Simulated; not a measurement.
# Ti3SiO8: the cell at several levels of theory, part 2 of 3

The system is Ti3SiO8, rutile host, a generated structure that needn't be the ground state.

Plane waves. The steps go on from the part before.

## 3. Relaxing with r2SCAN

It starts from the cell of step 2.

Input file input.yaml:

```yaml
crystal:
  lattice:
    - [3.2128319638, -3.2032047842, 0.0]
    - [3.2128319638, 3.2032047842, 0.0]
    - [0.0, 0.0, 5.8156326313]
  atoms:
    - { symbol: Ti, position: [0.5, 0.5, 0.0] }
    - { symbol: Ti, position: [0.0, 0.0, 0.7443723759] }
    - { symbol: O, position: [0.1947559202, 0.1947559202, 0.0] }
    - { symbol: O, position: [0.8052440798, 0.8052440798, 0.0] }
    - { symbol: O, position: [0.6873500123, 0.3126499877, 0.7300346199] }
    - { symbol: O, position: [0.3126499877, 0.6873500123, 0.7300346199] }
    - { symbol: Si, position: [0.5, 0.5, 0.5] }
    - { symbol: Ti, position: [0.0, 0.0, 0.2556276241] }
    - { symbol: O, position: [0.2082386368, 0.2082386368, 0.5] }
    - { symbol: O, position: [0.7917613632, 0.7917613632, 0.5] }
    - { symbol: O, position: [0.6873500123, 0.3126499877, 0.2699653801] }
    - { symbol: O, position: [0.3126499877, 0.6873500123, 0.2699653801] }
kpoints:
  mp_grid: { grid: [6, 6, 4] }
hamiltonian:
  xc: r2scan
scf:
  occupations: { method: fermi_dirac, width: 0.02 }
relax:
  f_tol: 0.005
  cell: {}
```

The program printed:

```text
Engine: dft, x86_64-unknown-linux-gnu
Pseudopotentials: kind: paw
Pseudopotential: Ti, paw, valence charge 12, recommended cutoff 500 eV (meta_gga), Ti.paw
Pseudopotential: O, paw, valence charge 6, recommended cutoff 500 eV (meta_gga), O.paw
Pseudopotential: Si, paw, valence charge 4, recommended cutoff 500 eV (meta_gga), Si.paw
Functional definition: r2SCAN
  parameter k0 = 0.174
  parameter k1 = 0.065
  parameter a1 = 4.9479
  exchange = r2scan_x(k0 = k0, k1 = k1, a1 = a1)
  correlation = r2scan_c
Crystal: 12 atoms, lattice volume = 119.702 Å³
Basis set: ecut = 500 eV, 3073 PW (Γ), exchange–correlation on 144×144×180 points (64 copies of the dense FFT grid, shifted against one another)
Bands: 56, of which v1, the nominal top of the filled ones, is band 44 counted from 1 (43 counted from 0)
Symmetry: 8 space group operations
Space group: Cmmm (ITA 65), of the structure as read, at distance tolerance 4.9e-5 Å
k-points: 39 of 144
Non-local potential: Ti, projectors of the file, l = 0: 3, l = 1: 2, l = 2: 3, l = 3: 1
Non-local potential: O, projectors of the file, l = 0: 2, l = 1: 2, l = 2: 1
Non-local potential: Si, projectors of the file, l = 0: 2, l = 1: 2, l = 2: 2
PAW form: soft (Blöchl's): semilocal exchange-correlation on the pseudo side does not see the compensation charge
PAW frozen core: Ti, regenerated for the run's functional (the file was generated under x = pbe(κ = 0.804, μ = 0.2195149727645171), c = pbe(β = 0.06672455060314922))
PAW frozen core: O, regenerated for the run's functional (the file was generated under x = pbe(κ = 0.804, μ = 0.2195149727645171), c = pbe(β = 0.06672455060314922))
PAW frozen core: Si, regenerated for the run's functional (the file was generated under x = pbe(κ = 0.804, μ = 0.2195149727645171), c = pbe(β = 0.06672455060314922))
PAW one-centre angular grid: Ti, 590 points (default); XC on 160 Gauss nodes
PAW one-centre angular grid: O, 302 points (default); XC on 160 Gauss nodes
PAW one-centre angular grid: Si, 302 points (default); XC on 160 Gauss nodes
Initial density: superposition of atomic densities (neutral atoms: chi_scale 0, normalization atom), corrected by the library's trained network
Initial wavefunctions: pseudopotential atomic-orbital guess
Functional: x = r2scan, c = r2scan; τ floored in thin density (d = 2e-4 eV/Å³)
SCF iter   1: F=—  HF=-12717.835694 eV  |F-HF|=—  |Δ(HF+E_count)|=         —  Δρ=2.74e-2  dr2=1.15e0  dr2_τ=8.05e-1  ethr=1.77e-3  ⟨swp⟩=6.0  Hψ=8676  notcnv=0
preconditioner: auto → Resta (q_TF=auto, 2.592 Å⁻¹)  ε∞=6.8  [insulator: Δε(μ)=2.450 eV  Ē_g=11.322 eV  σ=0.020 eV  W_gap=1.00  n_scr=36 (ndim 8)  ℏωp=27.2 eV  f_vac=0.003  D(μ)=0.00/eV (n_scr^D=0)  ε∞_Penn≈6.8]
SCF iter   2: F=—  HF=-12717.933859 eV  |F-HF|=—  |Δ(HF+E_count)|=   9.82e-2  Δρ=1.19e-2  dr2=8.26e-2  dr2_τ=5.04e-2  ethr=1.30e-3  ⟨swp⟩=3.2  Hψ=4611  notcnv=0  defer=117
SCF iter   3: F=—  HF=-12717.926669 eV  |F-HF|=—  |Δ(HF+E_count)|=   7.19e-3  Δρ=4.55e-3  dr2=1.45e-2  dr2_τ=1.20e-3  ethr=9.39e-5  ⟨swp⟩=2.3  Hψ=3586  notcnv=0
automatic band count: iteration 3 solves 53 bands in place of 56: the levels show a gap, and the empty bands left out lie too high to hold charge; the band table lists the bands solved (type scf.n_extra_bands for more)
SCF iter   4: F=—  HF=-12717.926776 eV  |F-HF|=—  |Δ(HF+E_count)|=   1.07e-4  Δρ=1.69e-3  dr2=2.73e-3  dr2_τ=4.33e-4  ethr=1.65e-5  ⟨swp⟩=2.0  Hψ=3354  notcnv=0
SCF iter   5: F=—  HF=-12717.926710 eV  |F-HF|=—  |Δ(HF+E_count)|=   6.57e-5  Δρ=4.62e-4  dr2=2.48e-4  dr2_τ=3.27e-5  ethr=3.10e-6  ⟨swp⟩=2.0  Hψ=3437  notcnv=0
SCF iter   6: F=—  HF=-12717.925992 eV  |F-HF|=—  |Δ(HF+E_count)|=   7.19e-4  Δρ=1.47e-4  dr2=3.18e-5  dr2_τ=2.20e-6  ethr=2.81e-7  ⟨swp⟩=2.0  Hψ=2899  notcnv=0
SCF iter   7: F=—  HF=-12717.926441 eV  |F-HF|=—  |Δ(HF+E_count)|=   4.49e-4  Δρ=4.28e-5  dr2=2.70e-6  dr2_τ=1.78e-7  ethr=3.61e-8  ⟨swp⟩=2.2  Hψ=3013  notcnv=0
SCF iter   8: F=—  HF=-12717.926441 eV  |F-HF|=—  |Δ(HF+E_count)|=   2.82e-7  Δρ=3.15e-5  dr2=1.08e-6  dr2_τ=1.27e-7  ethr=3.07e-9  ⟨swp⟩=2.0  Hψ=3295  notcnv=0
SCF iter   9: F=-12717.926441 eV  HF=-12717.926441 eV  |F-HF|=8.82e-9  |Δ(HF+E_count)|=   1.70e-7  Δρ=5.94e-6  dr2=3.86e-8  dr2_τ=4.66e-9  ethr=1.14e-10  ⟨swp⟩=3.0  Hψ=8391  notcnv=0
SCF 1 converged in 9 iterations: F = -12717.926441 eV  dr2 = 3.86e-8
relax step   1: F+E_penalty+E_count = -12717.92644105 eV  Δ(F+E_penalty+E_count) = +0.000e0 eV  max|allowed force component| = 1.031e-1 eV/Å  Δτ_max = 0.0000 Å  P = -6.141 GPa  Ω = 119.702 Å³  (9 SCF iters, dr2 threshold 1.00e-7 eV, accepted)
Crystal: 12 atoms, lattice volume = 117.713 Å³
Basis set: ecut = 500 eV, 3009 PW (Γ), exchange–correlation on 144×144×180 points (64 copies of the dense FFT grid, shifted against one another)
Initial density: handed on by an earlier stage of this run
Initial wavefunctions: those handed on with the density
iter 1 solved again at ethr=9.81e-6 eV; its pass at ethr=3.10e-3 eV (dr2=8.63e-3 eV) is discarded
SCF iter   1: F=—  HF=-12717.962179 eV  |F-HF|=—  |Δ(HF+E_count)|=         —  Δρ=2.91e-3  dr2=9.01e-3  dr2_τ=2.39e-2  ethr=9.81e-6  ⟨swp⟩=1.2  Hψ=10405  notcnv=0
automatic band count: iteration 1 solves 51 bands in place of 56: the levels show a gap, and the empty bands left out lie too high to hold charge; the band table lists the bands solved (type scf.n_extra_bands for more)
preconditioner: auto → Resta (q_TF=auto, 2.599 Å⁻¹)  ε∞=8.3  [insulator: Δε(μ)=2.006 eV  Ē_g=10.138 eV  σ=0.020 eV  W_gap=1.00  n_scr=36 (ndim 8)  ℏωp=27.4 eV  f_vac=0.002  D(μ)=0.00/eV (n_scr^D=0)  ε∞_Penn≈8.3]
SCF iter   2: F=—  HF=-12717.978262 eV  |F-HF|=—  |Δ(HF+E_count)|=   1.61e-2  Δρ=1.11e-3  dr2=1.86e-3  dr2_τ=2.04e-4  ethr=9.81e-6  ⟨swp⟩=2.1  Hψ=3572  notcnv=0
SCF iter   3: F=—  HF=-12717.978356 eV  |F-HF|=—  |Δ(HF+E_count)|=   9.34e-5  Δρ=5.53e-4  dr2=4.10e-4  dr2_τ=3.39e-5  ethr=2.11e-6  ⟨swp⟩=2.0  Hψ=3198  notcnv=0
SCF iter   4: F=—  HF=-12717.978272 eV  |F-HF|=—  |Δ(HF+E_count)|=   8.35e-5  Δρ=2.29e-4  dr2=6.02e-5  dr2_τ=4.49e-6  ethr=4.66e-7  ⟨swp⟩=2.0  Hψ=3073  notcnv=0
SCF iter   5: F=—  HF=-12717.978275 eV  |F-HF|=—  |Δ(HF+E_count)|=   2.58e-6  Δρ=1.09e-4  dr2=1.45e-5  dr2_τ=1.50e-6  ethr=6.84e-8  ⟨swp⟩=2.0  Hψ=2988  notcnv=0
SCF iter   6: F=—  HF=-12717.978273 eV  |F-HF|=—  |Δ(HF+E_count)|=   1.54e-6  Δρ=3.82e-5  dr2=1.70e-6  dr2_τ=2.02e-7  ethr=1.65e-8  ⟨swp⟩=2.0  Hψ=3145  notcnv=0
SCF iter   7: F=-12717.978273 eV  HF=-12717.978273 eV  |F-HF|=1.37e-7  |Δ(HF+E_count)|=   2.59e-8  Δρ=1.41e-5  dr2=2.53e-7  dr2_τ=1.99e-8  ethr=1.36e-9  ⟨swp⟩=4.0  Hψ=6765  notcnv=0
SCF 2 converged in 7 iterations: F = -12717.978273 eV  dr2 = 2.53e-7
relax step   2: F+E_penalty+E_count = -12717.97827308 eV  Δ(F+E_penalty+E_count) = -5.183e-2 eV  max|allowed force component| = 1.616e-1 eV/Å  Δτ_max = 0.0014 Å  P = -2.071 GPa  Ω = 117.713 Å³  energy of the carried Pulay correction = +1.291e-3 eV  (7 SCF iters, dr2 threshold 1.20e-6 eV, accepted)
Crystal: 12 atoms, lattice volume = 116.641 Å³
Basis set: ecut = 500 eV, 2977 PW (Γ), exchange–correlation on 144×144×180 points (64 copies of the dense FFT grid, shifted against one another)
iter 1 solved again at ethr=4.24e-6 eV; its pass at ethr=3.10e-3 eV (dr2=3.73e-3 eV) is discarded
SCF iter   1: F=—  HF=-12717.982749 eV  |F-HF|=—  |Δ(HF+E_count)|=         —  Δρ=1.91e-3  dr2=3.57e-3  dr2_τ=1.32e-2  ethr=4.24e-6  ⟨swp⟩=2.1  Hψ=9981  notcnv=0
automatic band count: iteration 1 solves 51 bands in place of 56: the levels show a gap, and the empty bands left out lie too high to hold charge; the band table lists the bands solved (type scf.n_extra_bands for more)
preconditioner: auto → Resta (q_TF=auto, 2.603 Å⁻¹)  ε∞=8.3  [insulator: Δε(μ)=2.003 eV  Ē_g=10.186 eV  σ=0.020 eV  W_gap=1.00  n_scr=36 (ndim 8)  ℏωp=27.5 eV  f_vac=0.002  D(μ)=0.00/eV (n_scr^D=0)  ε∞_Penn≈8.3]
SCF iter   2: F=—  HF=-12717.987727 eV  |F-HF|=—  |Δ(HF+E_count)|=   4.98e-3  Δρ=7.22e-4  dr2=5.35e-4  dr2_τ=1.21e-4  ethr=4.06e-6  ⟨swp⟩=2.0  Hψ=3510  notcnv=0
SCF iter   3: F=—  HF=-12717.987903 eV  |F-HF|=—  |Δ(HF+E_count)|=   1.76e-4  Δρ=3.97e-4  dr2=1.71e-4  dr2_τ=1.07e-5  ethr=6.08e-7  ⟨swp⟩=2.0  Hψ=3058  notcnv=0
SCF iter   4: F=—  HF=-12717.987896 eV  |F-HF|=—  |Δ(HF+E_count)|=   6.63e-6  Δρ=1.25e-4  dr2=1.72e-5  dr2_τ=1.54e-6  ethr=1.94e-7  ⟨swp⟩=2.0  Hψ=2967  notcnv=0
SCF iter   5: F=—  HF=-12717.987897 eV  |F-HF|=—  |Δ(HF+E_count)|=   5.27e-7  Δρ=6.27e-5  dr2=4.42e-6  dr2_τ=6.12e-7  ethr=1.95e-8  ⟨swp⟩=2.0  Hψ=3161  notcnv=0
SCF iter   6: F=-12717.987896 eV  HF=-12717.987896 eV  |F-HF|=9.33e-8  |Δ(HF+E_count)|=   4.72e-7  Δρ=2.01e-5  dr2=4.01e-7  dr2_τ=4.57e-8  ethr=1.36e-9  ⟨swp⟩=4.1  Hψ=6794  notcnv=0
SCF 3 converged in 6 iterations: F = -12717.987896 eV  dr2 = 4.01e-7
relax step   3: F+E_penalty+E_count = -12717.98789630 eV  Δ(F+E_penalty+E_count) = -9.623e-3 eV  max|allowed force component| = 5.940e-2 eV/Å  Δτ_max = 0.0065 Å  P = +0.147 GPa  Ω = 116.641 Å³  energy of the carried Pulay correction = +1.996e-3 eV  (6 SCF iters, dr2 threshold 1.20e-6 eV, accepted)
[... 9 lines left out ...]
relax step   4: F+E_penalty+E_count = -12717.98825467 eV  Δ(F+E_penalty+E_count) = -3.584e-4 eV  max|allowed force component| = 2.668e-2 eV/Å  Δτ_max = 0.0013 Å  P = +0.085 GPa  Ω = 116.635 Å³  energy of the carried Pulay correction = +2.001e-3 eV  (4 SCF iters, dr2 threshold 6.04e-7 eV, accepted)
[... 10 lines left out ...]
relax step   5: F+E_penalty+E_count = -12717.98832981 eV  Δ(F+E_penalty+E_count) = -7.513e-5 eV  max|allowed force component| = 2.484e-2 eV/Å  Δτ_max = 0.0021 Å  P = +0.019 GPa  Ω = 116.628 Å³  energy of the carried Pulay correction = +2.005e-3 eV  (5 SCF iters, dr2 threshold 1.35e-7 eV, accepted)
[... 10 lines left out ...]
relax step   6: F+E_penalty+E_count = -12717.98838852 eV  Δ(F+E_penalty+E_count) = -5.871e-5 eV  max|allowed force component| = 9.487e-4 eV/Å  Δτ_max = 0.0005 Å  P = -0.000 GPa  Ω = 116.631 Å³  energy of the carried Pulay correction = +2.003e-3 eV  (5 SCF iters, dr2 threshold 5.98e-8 eV, accepted)
Initial wavefunctions: pseudopotential atomic-orbital guess (no wavefunctions were taken with the density)
iter 1 solved again at ethr=1.24e-7 eV; its pass at ethr=3.10e-3 eV (dr2=1.09e-4 eV) is discarded
SCF iter   1: F=—  HF=-12717.985787 eV  |F-HF|=—  |Δ(HF+E_count)|=         —  Δρ=9.28e-5  dr2=9.65e-7  dr2_τ=5.12e-6  ethr=1.24e-7  ⟨swp⟩=3.2  Hψ=14284  notcnv=0
preconditioner: auto → Resta (q_TF=auto, 2.603 Å⁻¹)  ε∞=7.3  [insulator: Δε(μ)=1.972 eV  Ē_g=10.989 eV  σ=0.020 eV  W_gap=1.00  n_scr=36 (ndim 8)  ℏωp=27.5 eV  f_vac=0.003  D(μ)=0.00/eV (n_scr^D=0)  ε∞_Penn≈7.3]
SCF iter   2: F=—  HF=-12717.986226 eV  |F-HF|=—  |Δ(HF+E_count)|=   4.39e-4  Δρ=4.87e-5  dr2=2.73e-7  dr2_τ=3.53e-7  ethr=1.10e-9  ⟨swp⟩=2.0  Hψ=3307  notcnv=0
SCF iter   3: F=—  HF=-12717.986226 eV  |F-HF|=—  |Δ(HF+E_count)|=   5.57e-7  Δρ=8.27e-6  dr2=5.82e-8  dr2_τ=1.15e-8  ethr=3.10e-10  ⟨swp⟩=2.1  Hψ=3461  notcnv=0
SCF iter   4: F=—  HF=-12717.986226 eV  |F-HF|=—  |Δ(HF+E_count)|=   6.65e-9  Δρ=1.30e-6  dr2=1.20e-9  dr2_τ=3.32e-10  ethr=6.62e-11  ⟨swp⟩=2.3  Hψ=3260  notcnv=0
SCF iter   5: F=—  HF=-12717.986226 eV  |F-HF|=—  |Δ(HF+E_count)|=  6.18e-11  Δρ=4.16e-7  dr2=2.07e-10  dr2_τ=1.62e-11  ethr=1.36e-12  ⟨swp⟩=2.0  Hψ=3401  notcnv=0
SCF iter   6: F=-12717.986226 eV  HF=-12717.986226 eV  |F-HF|=5.82e-11  |Δ(HF+E_count)|=  8.37e-11  Δρ=3.03e-7  dr2=9.33e-11  dr2_τ=1.30e-11  ethr=1.00e-12  ⟨swp⟩=4.4  Hψ=6990  notcnv=0
SCF 7 converged in 6 iterations: F = -12717.986226 eV  dr2 = 9.33e-11
relax step   7: F+E_penalty+E_count = -12717.98622633 eV  Δ(F+E_penalty+E_count) = +2.162e-3 eV  max|allowed force component| = 9.906e-4 eV/Å  Δτ_max = 0.0000 Å  P = +0.016 GPa  Ω = 116.631 Å³  stress off target by 2.72e-2 GPa  SCF on the basis re-selected at this cell (its energy is not comparable with the rows above)  (6 SCF iters)
basis re-selected at this cell: Δ(F+E_penalty+E_count) = +2.162e-3 eV, ΔP = +0.016 GPa vs the last step (what re-selecting the basis moved, of the pressure what is left beyond the Pulay correction that the steps carried, after the strain that the cell walked since its last selection, with what the two solves' SCF thresholds leave and, on support functions, any second-order correction that the steps lacked; it is no measure of the basis error at this ecutwfc). This SCF's stress stands 2.72e-2 GPa from its target on what of the cell is left free (relax.cell.stress_tol is 5.00e-2 GPa) and its largest allowed force component is 9.91e-4 eV/Å (relax.f_tol is 5.00e-3 eV/Å): within both
SCF converged after 6 iterations
Free energy (F): -12717.986226 eV
Harris-Foulkes:  -12717.986226 eV  (|F-HF|=5.82e-11)
Internal energy: -12717.986226 eV  (E = F + TS)
E sigma→0 (E₀):  -12717.986226 eV
Fermi energy:    10.209224 eV
--- Per-component energies (eV) ---
  E_band       = -630.813181
  E_kinetic    = 2285.982846
  E_local      = -5261.570798  (includes V_loc(G=0)·N_el)
  E_nonlocal   = 403.058764
  E_hartree    = 1994.793615
  E_xc         = -926.019532
  E_vxc        = -1306.318583  (∫ρ·V_xc dr)
  E_paw        = -4962.413434  (= ΣΔE_a)
  E_vpaw       = -825.920628  (= ΣTr[D̂ρ^β])
  E_aug_tail   = 0.008685  (compensation charges beyond the density's cutoff)
  E_vtau       = 84.359259  (kinetic-family band-sum trace: ∫τ·v_τ [+ j·A + Jᵃ·Aᵃ] dr)
  E_ewald      = -6250.734041
  E_core_change = -1.092332  (= ΣΔE_core)
  E_smearing   = -0.000000  (= −TS)
  E_closure    = 0.000000  (closes the sum)
  Σ components = -12717.986226   (vs F -12717.986226, Δ=0.00e0)
--- Forces (eV/Å), atoms counted from 1 ---
  atom   1  Ti     0.00000000     0.00000000     0.00000000
  atom   2  Ti    -0.00000000    -0.00000000    -0.00018540
  atom   3  O      0.00008571     0.00000000    -0.00000000
  atom   4  O     -0.00008571    -0.00000000     0.00000000
  atom   5  O     -0.00000000    -0.00069729    -0.00083177
  atom   6  O      0.00000000     0.00069729    -0.00083177
  atom   7  Si     0.00000000    -0.00000000     0.00000000
  atom   8  Ti     0.00000000     0.00000000     0.00018540
  atom   9  O     -0.00099056    -0.00000000     0.00000000
  atom  10  O      0.00099056     0.00000000    -0.00000000
  atom  11  O     -0.00000000    -0.00069729     0.00083177
  atom  12  O      0.00000000     0.00069729     0.00083177
  max |Σ_I F_I| component: 2.82e-18 eV/Å
--- Stress (GPa, compression-positive) ---
        0.006257      -0.000000      -0.000000
       -0.000000       0.027156      -0.000000
       -0.000000      -0.000000       0.013868
  P = ⅓ Tr σ = 0.0158 GPa (0.158 kbar)
--- Band table (eV; the first three rows and the last of 39) ---
  k-point 0: bands = ["-50.2379", "-50.1036", "-50.0506", "-25.6877", "-25.4640", "-25.4588", "-25.4389", "-25.2725", "-25.2105", "-25.1835", "-25.1734", "-25.1346", "-11.3261", "-9.5625", "-9.4618", "-9.3057", "-8.9052", "-8.7644", "-8.7001", "-8.6693", "1.1393", "3.1955", "3.4756", "3.8607", "3.9572", "4.0597", "4.2267", "4.7766", "4.9292", "5.0994", "5.3371", "5.6223", "6.0999", "6.2727", "6.4753", "6.6658", "6.6876", "6.7870", "7.0986", "7.8365", "8.1735", "8.5926", "8.7194", "9.2329", "11.2081", "11.5911", "11.9552", "12.0541", "12.3808", "12.4120", "12.8093", "12.9526", "13.4219", "14.2279", "14.6336", "15.4145"]
  k-point 1: bands = ["-50.2378", "-50.0963", "-50.0579", "-25.6111", "-25.4632", "-25.4593", "-25.4318", "-25.2659", "-25.2173", "-25.2103", "-25.1878", "-25.1846", "-11.1759", "-9.8792", "-9.3700", "-9.2479", "-9.0481", "-8.7253", "-8.7066", "-8.5432", "1.2663", "2.9815", "3.5864", "3.5881", "4.0534", "4.0605", "4.2846", "4.9682", "5.0658", "5.2823", "5.4910", "5.5405", "5.5407", "6.0731", "6.2318", "6.7219", "7.0767", "7.3229", "7.5379", "7.6806", "7.7263", "8.2874", "8.4885", "9.1394", "11.4530", "11.7704", "11.7768", "12.1544", "12.4413", "12.4779", "12.6459", "12.8974", "13.4333", "14.3012", "14.7486", "15.2138"]
  k-point 2: bands = ["-50.2378", "-50.0832", "-50.0712", "-25.4667", "-25.4623", "-25.4420", "-25.4244", "-25.3857", "-25.2546", "-25.2101", "-25.2072", "-25.1858", "-10.9485", "-10.2139", "-9.3039", "-9.1736", "-9.1310", "-8.7978", "-8.6821", "-8.4460", "1.4322", "2.7310", "3.3606", "3.6932", "3.9074", "4.6117", "4.6171", "4.6187", "4.9060", "5.1534", "5.5168", "5.5519", "5.9493", "6.0458", "6.2699", "6.3268", "7.3748", "7.4042", "7.5123", "7.7038", "7.8052", "7.9843", "8.3297", "8.9181", "11.6301", "11.7698", "11.9122", "12.2835", "12.4341", "12.5004", "12.5123", "12.8198", "13.4508", "14.2898", "14.9312", "14.9335"]
  k-point 38: bands = ["-50.2373", "-50.0830", "-50.0714", "-25.4692", "-25.4588", "-25.4480", "-25.4341", "-25.3850", "-25.2576", "-25.2137", "-25.2036", "-25.1846", "-10.4946", "-9.8777", "-9.4197", "-9.3392", "-9.2662", "-9.0106", "-8.9239", "-8.5621", "1.4085", "2.7367", "3.2087", "3.2358", "3.6328", "4.2864", "4.3499", "4.5426", "5.7975", "5.9613", "6.0226", "6.1941", "6.2216", "6.6164", "6.9639", "7.1018", "7.1580", "7.3633", "7.4082", "7.4484", "7.5022", "7.5360", "7.9231", "7.9604", "11.7607", "11.9027", "11.9207", "12.2500", "12.3949", "12.3965", "12.5373", "12.7124", "12.7766", "14.4635", "14.9480", "15.1223"]
--- Relaxed structure (6 steps of the walk, 6 accepted, 1 SCFs on fresh bases) ---
  F+E_penalty+E_count = -12717.98622633 eV   max|allowed force component| = 9.906e-4 eV/Å   (the final SCF, on the basis selected at the relaxed cell)
  cell:  # Å, volume = 116.6305 Å³
    - [3.1787470121401125, -3.1702594623471647, 0.0]
    - [3.1787470121401125, 3.1702594623471647, 0.0]
    - [0.0, 0.0, 5.786706882383141]
  atoms:
    - { symbol: Ti, position: [0.49999999999999994, 0.49999999999999994, -1.087502095437269e-20] }
    - { symbol: Ti, position: [1.6872998412328362e-20, 1.6872998412328362e-20, 0.7440079245332678] }
    - { symbol: O, position: [0.19508290032356454, 0.19508290032356454, -1.087502095437269e-20] }
    - { symbol: O, position: [0.8049170996764354, 0.8049170996764354, -1.087502095437269e-20] }
    - { symbol: O, position: [0.6878077322953984, 0.3121922677046015, 0.7295638989899158] }
    - { symbol: O, position: [0.3121922677046015, 0.6878077322953984, 0.7295638989899158] }
    - { symbol: Si, position: [0.49999999999999994, 0.49999999999999994, 0.5000000000000001] }
    - { symbol: Ti, position: [1.6872998412328362e-20, 1.6872998412328362e-20, 0.25599207546673236] }
    - { symbol: O, position: [0.2095489366174609, 0.2095489366174609, 0.5000000000000001] }
    - { symbol: O, position: [0.7904510633825391, 0.7904510633825391, 0.5000000000000001] }
    - { symbol: O, position: [0.6878077322953984, 0.3121922677046015, 0.2704361010100841] }
    - { symbol: O, position: [0.3121922677046015, 0.6878077322953984, 0.2704361010100841] }
```

Run time: 15 s. Hardware: 1 × NVIDIA H100 80GB HBM3 with 2 threads of AMD EPYC 7R13 (Zen 3), shared host; peak host memory 1.1 GiB.

Ionic steps:

```csv
step,energy change (meV/atom),largest force (eV/Å),pressure (GPa),volume (Å³/atom)
1,0.0,0.1031,-6.14,9.975
2,-4.3,0.1616,-2.07,9.809
3,-5.1,0.0594,0.15,9.720
4,-5.2,0.0267,0.08,9.720
5,-5.2,0.0248,0.02,9.719
6,-5.2,0.0009,0.00,9.719
7,-5.0,0.0010,0.02,9.719
```

Step 7 solves the same cell on a plane-wave basis chosen anew, so the energy can jump there without a move.

The table lists every geometry solved, with passes on a fresh basis, whose energies don't compare exactly with the rows above.

|  | before | after | change |
| --- | --- | --- | --- |
| a (Å) | 6.406 | 6.341 | -1.03 % |
| b (Å) | 6.426 | 6.357 | -1.06 % |
| c (Å) | 5.816 | 5.787 | -0.50 % |
| volume (Å³/atom) | 9.975 | 9.719 | -2.57 % |
| shortest distance (Å) | 1.797 | 1.784 | -0.74 % |
| space group | Cmmm | Cmmm | same |

[end of part 2 of 3]
